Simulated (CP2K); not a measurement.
**GeSiH6O (SMILES [OH][GeH2][SiH3]) at PM3**

What is the energy change on altering one bond length of GeSiH6O at PM3? 

The results are computed with CP2K 2026.2.

4 further runs of the same task are left out: 2 that didn't finish, 2 set aside as unsound or not needed. Runs told in other sessions of the task aren't counted.

### Step 1. Starting point

The species is GeSiH6O (9 atoms), meant as a singlet with charge 0. As SMILES, `[OH][GeH2][SiH3]`. Geometry: relaxed at PBE0-D4/def2-TZVP. This is one conformer, not always the lowest.

Bond lengths: O1–Ge2 1.790 Å, Ge2–Si3 2.390 Å, O1–H4 0.959 Å, Ge2–H5 1.546 Å, Ge2–H6 1.536 Å, Si3–H7 1.488 Å, Si3–H8 1.488 Å, Si3–H9 1.487 Å. Some angles: O1–Ge2–Si3 109.9°, O1–Ge2–H5 109.2°, O1–Ge2–H6 103.6°, Si3–Ge2–H5 111.2°, Si3–Ge2–H6 112.9°, Ge2–O1–H4 112.4°, Ge2–Si3–H7 110.2°, Ge2–Si3–H8 109.3°, Ge2–Si3–H9 110.3°, H5–Ge2–H6 109.6°.

### Step 2. A single-point energy at PM3

Input file molecule.pdb:

```
HETATM    1 O    MOL A   1      -1.665   1.003  -0.855  1.00  0.00           O
HETATM    2 Ge   MOL A   1       0.086   0.900  -0.496  1.00  0.00          GE
HETATM    3 Si   MOL A   1       0.526  -1.011   0.870  1.00  0.00          SI
HETATM    4 H    MOL A   1      -1.973   0.268  -1.389  1.00  0.00           H
HETATM    5 H    MOL A   1       0.874   0.832  -1.824  1.00  0.00           H
HETATM    6 H    MOL A   1       0.388   2.227   0.216  1.00  0.00           H
HETATM    7 H    MOL A   1       1.986  -1.133   1.128  1.00  0.00           H
HETATM    8 H    MOL A   1       0.060  -2.236   0.166  1.00  0.00           H
HETATM    9 H    MOL A   1      -0.193  -0.896   2.166  1.00  0.00           H
END
```

Input file calc.inp:

```
&GLOBAL
    PROJECT calc
    RUN_TYPE ENERGY
    PRINT_LEVEL MEDIUM
&END GLOBAL

&FORCE_EVAL
    METHOD QS
    &DFT
        &QS
            METHOD PM3
            EPS_DEFAULT 1.0E-10
            &SE
                &COULOMB
                    CUTOFF [angstrom] 50
                    RC_RANGE [angstrom] 0
                &END COULOMB
                &EXCHANGE
                    CUTOFF [angstrom] 50
                    RC_RANGE [angstrom] 0
                &END EXCHANGE
            &END SE
        &END QS
        ! no periodic images
        &POISSON
            PERIODIC NONE
            POISSON_SOLVER ANALYTIC
        &END POISSON
        ! self-consistent field
        &SCF
            SCF_GUESS ATOMIC
            EPS_SCF 1.0E-07
            MAX_SCF 80
            ADDED_MOS 4
            &DIAGONALIZATION
                ALGORITHM STANDARD
            &END DIAGONALIZATION
            &MIXING
                METHOD DIRECT_P_MIXING
                ALPHA 0.4
            &END MIXING
        &END SCF
        &PRINT
            &MOMENTS
                PERIODIC F
                REFERENCE COM
                MAX_MOMENT 1
            &END MOMENTS
            &MO ON
                ENERGIES T
                OCCUPATION_NUMBERS T
                NDIGITS 6
                &EACH
                    QS_SCF 0
                &END EACH
                ADD_LAST NUMERIC
            &END MO
            &HIRSHFELD OFF
            &END HIRSHFELD
        &END PRINT
    &END DFT
    &SUBSYS
        ! vacuum box
        &CELL
            ABC 12 12.5 12
            PERIODIC NONE
        &END CELL
        &TOPOLOGY
            COORD_FILE_NAME molecule.pdb
            COORD_FILE_FORMAT PDB
            CONN_FILE_FORMAT OFF
            &CENTER_COORDINATES
            &END CENTER_COORDINATES
        &END TOPOLOGY
    &END SUBSYS
&END FORCE_EVAL
```

On the command line:

```bash
$ OMP_NUM_THREADS=1 cp2k.psmp calc.inp > calc.out
```

Standard output:

```text
CP2K| version string:                                       CP2K version 2026.2
[...]
 GLOBAL| Method name                                                        CP2K
[...]
 GLOBAL| Run type                                                         ENERGY
[...]
                             - Atoms:                                          9
[...]
                             - Spherical basis functions:                     18
[...]
 Number of electrons:                                                         20
[...]
     1 P_Mix/Diag. 0.40E+00    0.0     0.83829935       -16.2284036041 -1.62E+01
[...]
    23 DIIS/Diag.  0.27E-07    0.0     0.00000001       -20.0577298705 -3.55E-15
  *** SCF run converged in    23 steps ***
  Core-core repulsion energy [eV]:                            785.34751577717088
  Core Hamiltonian energy [eV]:                              -841.03971390908498
  Two-electron integral energy [eV]:                         -980.21277733225565
  Electronic energy [eV]:                                   -1331.14610257521281
  Total energy [eV]:                                         -545.79858679804192
  Atomic reference energy [eV]:                               544.30612976823761
  Heat of formation [kcal/mol]:                               -34.41687944969971
[...]
 SE_DIPOLE| Moment [Debye]         -1.42956449       1.51527660      -0.05967579
 SE_DIPOLE| Derivative [a.u.]       0.00000000       0.00000000       0.00000000
 ENERGY| Total FORCE_EVAL ( QS ) energy [hartree]            -20.057729870527606
[...]
```

Wall time 0.2 s (1 thread of Arm Neoverse V2, shared host).

### Step 3. The distorted shape

Input file molecule.pdb:

```
HETATM    1 O    MOL A   1      -1.296   1.886  -0.214  1.00  0.00           O
HETATM    2 Ge   MOL A   1       0.456   1.782   0.146  1.00  0.00          GE
HETATM    3 Si   MOL A   1       0.895  -0.128   1.511  1.00  0.00          SI
HETATM    4 H    MOL A   1      -1.973   0.268  -1.389  1.00  0.00           H
HETATM    5 H    MOL A   1       1.243   1.714  -1.183  1.00  0.00           H
HETATM    6 H    MOL A   1       0.758   3.109   0.857  1.00  0.00           H
HETATM    7 H    MOL A   1       2.356  -0.250   1.769  1.00  0.00           H
HETATM    8 H    MOL A   1       0.430  -1.354   0.807  1.00  0.00           H
HETATM    9 H    MOL A   1       0.177  -0.014   2.807  1.00  0.00           H
END
```

calc.inp, as its differences from that of step 2:

```diff
@@ -1,3 +1,3 @@
 &GLOBAL
-    PROJECT calc
+    PROJECT_NAME calc
     RUN_TYPE ENERGY
@@ -5,5 +5,4 @@
 &END GLOBAL
-
 &FORCE_EVAL
-    METHOD QS
+    METHOD QUICKSTEP
     &DFT
@@ -23,3 +22,3 @@
         &END QS
-        ! no periodic images
+        ! cluster boundary conditions
         &POISSON
@@ -28,3 +27,2 @@
         &END POISSON
-        ! self-consistent field
         &SCF
@@ -42,2 +40,3 @@
         &END SCF
+        ! extra output
         &PRINT
@@ -61,6 +60,6 @@
     &END DFT
+    ! structure
     &SUBSYS
-        ! vacuum box
         &CELL
-            ABC 12 12.5 12
+            ABC 12.3 12.5 12.2
             PERIODIC NONE
```

On the command line:

```bash
$ OMP_NUM_THREADS=1 cp2k.psmp -i calc.inp > calc.out 2>&1
```

Standard output:

```text
CP2K| version string:                                       CP2K version 2026.2
[...]
 GLOBAL| Method name                                                        CP2K
[...]
 GLOBAL| Run type                                                         ENERGY
[...]
                             - Atoms:                                          9
[...]
                             - Spherical basis functions:                     18
[...]
 Number of electrons:                                                         20
[...]
     1 P_Mix/Diag. 0.40E+00    0.0     0.88675548       -16.4502268175 -1.65E+01
[...]
    31 DIIS/Diag.  0.15E-06    0.0     0.00000005       -19.8291626028 -9.24E-14
  *** SCF run converged in    31 steps ***
  Core-core repulsion energy [eV]:                            744.72286272789449
  Core Hamiltonian energy [eV]:                              -829.23678283263689
  Two-electron integral energy [eV]:                         -910.13007006897931
  Electronic energy [eV]:                                   -1284.30181786712637
  Total energy [eV]:                                         -539.57895513923199
  Atomic reference energy [eV]:                               544.30612976823761
  Heat of formation [kcal/mol]:                               109.01124527886243
[...]
 SE_DIPOLE| Moment [Debye]         -1.06062187       1.90468859       0.34037379
 SE_DIPOLE| Derivative [a.u.]       0.00000000       0.00000000       0.00000000
 ENERGY| Total FORCE_EVAL ( QS ) energy [hartree]            -19.829162602813607
[...]
```

It took 0.22 s on 1 thread of Arm Neoverse V2, shared host.

### Step 4. Summary of results

Level: PM3.

| quantity | value |
| --- | --- |
| first shape: total energy | -20.05773 Eh |
| first shape: dipole moment | 2.08 D |
| first shape: HOMO energy | -9.73 eV |
| first shape: LUMO energy | -1.67 eV |
| first shape: HOMO–LUMO gap | 8.06 eV |
| first shape: heat of formation | -34.4 kcal/mol |
| distorted shape: total energy | -19.82916 Eh |
| distorted shape: dipole moment | 2.21 D |
| distorted shape: HOMO energy | -9.41 eV |
| distorted shape: LUMO energy | -2.16 eV |
| distorted shape: HOMO–LUMO gap | 7.25 eV |
| distorted shape: heat of formation | 109.0 kcal/mol |
| energy change with the O1–H4 bond stretched from 0.959 to 2.111 Å | 6.220 eV |

What this shows: One bond (distorted shape) is far stretched, which a spin-restricted single reference describes badly. With the O1–H4 bond stretched from 0.959 to 2.111 Å the energy rises by 6.22 eV (143 kcal/mol). The first shape isn't relaxed at this level, so the change isn't measured from a minimum. A restricted reference can't describe the breaking bond well at this length.
